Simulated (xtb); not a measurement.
**CH6BNP (SMILES C[N]BP) at GFN0-xTB**

What is the vertical doublet–quartet gap of CH6BNP at GFN0-xTB? 

The calculation is run with xtb 6.7.1.

20 further runs of the same task are left out: 20 set aside as unsound or not needed.

## Step 1: The molecule

CH6BNP has 10 atoms, charge 0, and is taken as a doublet. As SMILES, `C[N]BP`. The shape is that of a GFN2-xTB optimisation. This is one conformer, not always the lowest.

Bond lengths: C1–N2 1.393 Å, N2–B3 1.295 Å, B3–P4 2.021 Å, C1–H5 1.096 Å, C1–H6 1.095 Å, C1–H7 1.099 Å, B3–H8 1.166 Å, P4–H9 1.394 Å, P4–H10 1.393 Å. Some angles: C1–N2–B3 157.6°, N2–B3–P4 117.0°, N2–C1–H5 109.3°, N2–C1–H6 110.7°, N2–C1–H7 111.9°, N2–B3–H8 130.7°, P4–B3–H8 112.3°, B3–P4–H9 94.5°, B3–P4–H10 97.7°, H5–C1–H6 108.7°.

## Step 2: Energy and gradient at GFN0-xTB

coord reads:

```
$coord
     -1.957850751419      2.356658552760      0.634513340866  c
      0.288428898402      1.496814268794     -0.437490495112  n
      1.887080508051     -0.114630786720     -1.352854932620  b
      1.044716190738     -3.818002662194     -0.948604720040  p
     -2.634845135566      4.004291863560     -0.421579001143  h
     -1.661333825203      2.908666451024      2.606650421786  h
     -3.453285520141      0.916687245795      0.559472316457  h
      3.830493751878      0.195889010079     -2.344413127472  h
      3.157033155584     -4.349752696402      0.532638205487  h
     -0.500456169585     -3.596621246694      1.171667991790  h
$end
```

Run with:

```
$ xtb coord --gfn 0 --grad --json --chrg 0 -u 1 | tee xtb.out
```

The program printed:

```text
* xtb version 6.7.1
[...]
          :  # basis functions                  34          :
[...]
          :  # electrons                        23          :
[...]
 Zeroth order Hamiltonian       ...        0 min,  0.000 sec ( 15.917%)
[...]
         ::                     SUMMARY                     ::
         :::::::::::::::::::::::::::::::::::::::::::::::::::::
         :: total energy             -12.139331442277 Eh    ::
         :: gradient norm              0.015858185898 Eh/a0 ::
         :: HOMO-LUMO gap              4.210909142281 eV    ::
         ::.................................................::
         :: H0 energy                -12.230874427776 Eh    ::
         :: repulsion energy           0.161642127076 Eh    ::
         :: electrostat energy        -0.048979380092 Eh    ::
         :: -> Gsolv                   0.000000000000 Eh    ::
         ::    -> Gsasa                0.000000000000 Eh    ::
         ::    -> Gshift               0.000000000000 Eh    ::
         :: dispersion energy         -0.002275978725 Eh    ::
         :: short-range corr.         -0.018843782759 Eh    ::
         :: add. restraining           0.000000000000 Eh    ::
         :: total charge              -0.000000000000 e     ::
         :::::::::::::::::::::::::::::::::::::::::::::::::::::
[...]
        12        1.0000           -0.3756791             -10.2227 (HOMO)
        13                         -0.2209311              -6.0118 (LUMO)
[...]
     #   Z          covCN         q      C6AA      α(0)
     1   6          3.681     0.172    20.154     6.503
     2   7          1.773    -0.661    39.711     9.365
     3   5          2.719     0.090    34.175     9.548
     4  15          2.914     0.097   159.637    22.645
     5   1          0.924     0.065     2.145     2.290
     6   1          0.924     0.059     2.213     2.326
     7   1          0.923     0.046     2.368     2.407
     8   1          0.940     0.094     1.840     2.121
     9   1          0.977     0.008     2.916     2.668
    10   1          0.977     0.031     2.569     2.505
[...]
          | TOTAL ENERGY              -12.139331442277 Eh   |
          | GRADIENT NORM               0.015858185898 Eh/α |
          | HOMO-LUMO GAP               4.210909142281 eV   |
           -------------------------------------------------
[...]
```

Standard error:

```text
normal termination of xtb
```

Wall time 0.022 s (1 thread of Arm Neoverse V1, shared host).

## Step 3: The quartet at the same level

struc.tmol reads:

```
$coord
     -1.957850751419      2.356658552760      0.634513340866  c
      0.288428898402      1.496814268794     -0.437490495112  n
      1.887080508051     -0.114630786720     -1.352854932620  b
      1.044716190738     -3.818002662194     -0.948604720040  p
     -2.634845135566      4.004291863560     -0.421579001143  h
     -1.661333825203      2.908666451024      2.606650421786  h
     -3.453285520141      0.916687245795      0.559472316457  h
      3.830493751878      0.195889010079     -2.344413127472  h
      3.157033155584     -4.349752696402      0.532638205487  h
     -0.500456169585     -3.596621246694      1.171667991790  h
$end
```

Run with:

```
$ xtb struc.tmol --grad --gfn 0 -u 3 --json -P 1 > out.txt 2> xtb.err
```

The program printed:

```text
* xtb version 6.7.1
[...]
          :  # basis functions                  34          :
[...]
          :  # electrons                        23          :
[...]
 Zeroth order Hamiltonian       ...        0 min,  0.000 sec ( 15.249%)
[...]
         ::                     SUMMARY                     ::
         :::::::::::::::::::::::::::::::::::::::::::::::::::::
         :: total energy             -11.929014297111 Eh    ::
         :: gradient norm              0.143630814007 Eh/a0 ::
         :: HOMO-LUMO gap              0.249199517203 eV    ::
         ::.................................................::
         :: H0 energy                -12.020557282611 Eh    ::
         :: repulsion energy           0.161642127076 Eh    ::
         :: electrostat energy        -0.048979380092 Eh    ::
         :: -> Gsolv                   0.000000000000 Eh    ::
         ::    -> Gsasa                0.000000000000 Eh    ::
         ::    -> Gshift               0.000000000000 Eh    ::
         :: dispersion energy         -0.002275978725 Eh    ::
         :: short-range corr.         -0.018843782759 Eh    ::
         :: add. restraining           0.000000000000 Eh    ::
         :: total charge              -0.000000000000 e     ::
         :::::::::::::::::::::::::::::::::::::::::::::::::::::
[...]
        13        0.9920           -0.2209311              -6.0118 (HOMO)
        14        0.0080           -0.2117732              -5.7626 (LUMO)
[...]
     #   Z          covCN         q      C6AA      α(0)
     1   6          3.681     0.172    20.154     6.503
     2   7          1.773    -0.661    39.711     9.365
     3   5          2.719     0.090    34.175     9.548
     4  15          2.914     0.097   159.637    22.645
     5   1          0.924     0.065     2.145     2.290
     6   1          0.924     0.059     2.213     2.326
     7   1          0.923     0.046     2.368     2.407
     8   1          0.940     0.094     1.840     2.121
     9   1          0.977     0.008     2.916     2.668
    10   1          0.977     0.031     2.569     2.505
[...]
          | TOTAL ENERGY              -11.929014297111 Eh   |
          | GRADIENT NORM               0.143630814007 Eh/α |
          | HOMO-LUMO GAP               0.249199517203 eV   |
           -------------------------------------------------
[...]
```

Standard error:

```text
normal termination of xtb
```

It took 0.022 s on 1 thread of Arm Neoverse V1, shared host.

## Step 4: What came out

Level: GFN0-xTB.

| quantity | value |
| --- | --- |
| doublet: total energy | -12.13933 Eh |
| doublet: dipole moment | 4.10 D |
| doublet: HOMO energy (partly filled) | -10.22 eV |
| doublet: LUMO energy | -6.01 eV |
| doublet: dispersion energy | -5.98 kJ/mol |
| doublet: largest force on an atom | 0.574 eV/Å |
| doublet: mean polarisability (D4 model) | 62.4 bohr³ |
| quartet: total energy | -11.92901 Eh |
| quartet: dipole moment | 3.26 D |
| quartet: HOMO energy (partly filled) | -6.01 eV |
| quartet: LUMO energy | -5.76 eV |
| quartet: dispersion energy | -5.98 kJ/mol |
| quartet: largest force on an atom | 4.792 eV/Å |
| quartet: mean polarisability (D4 model) | 62.4 bohr³ |
| vertical energy of the quartet above the doublet | 5.723 eV |

What this shows: The method runs without spin polarisation, so open shells lack the exchange term that lowers high spin: such gaps come out too high and can have the wrong sign. The largest force (doublet) is 0.57 eV/Å: the shape isn't a stationary point for this species at this level. At this shape the quartet lies 5.72 eV (552 kJ/mol) above the doublet.
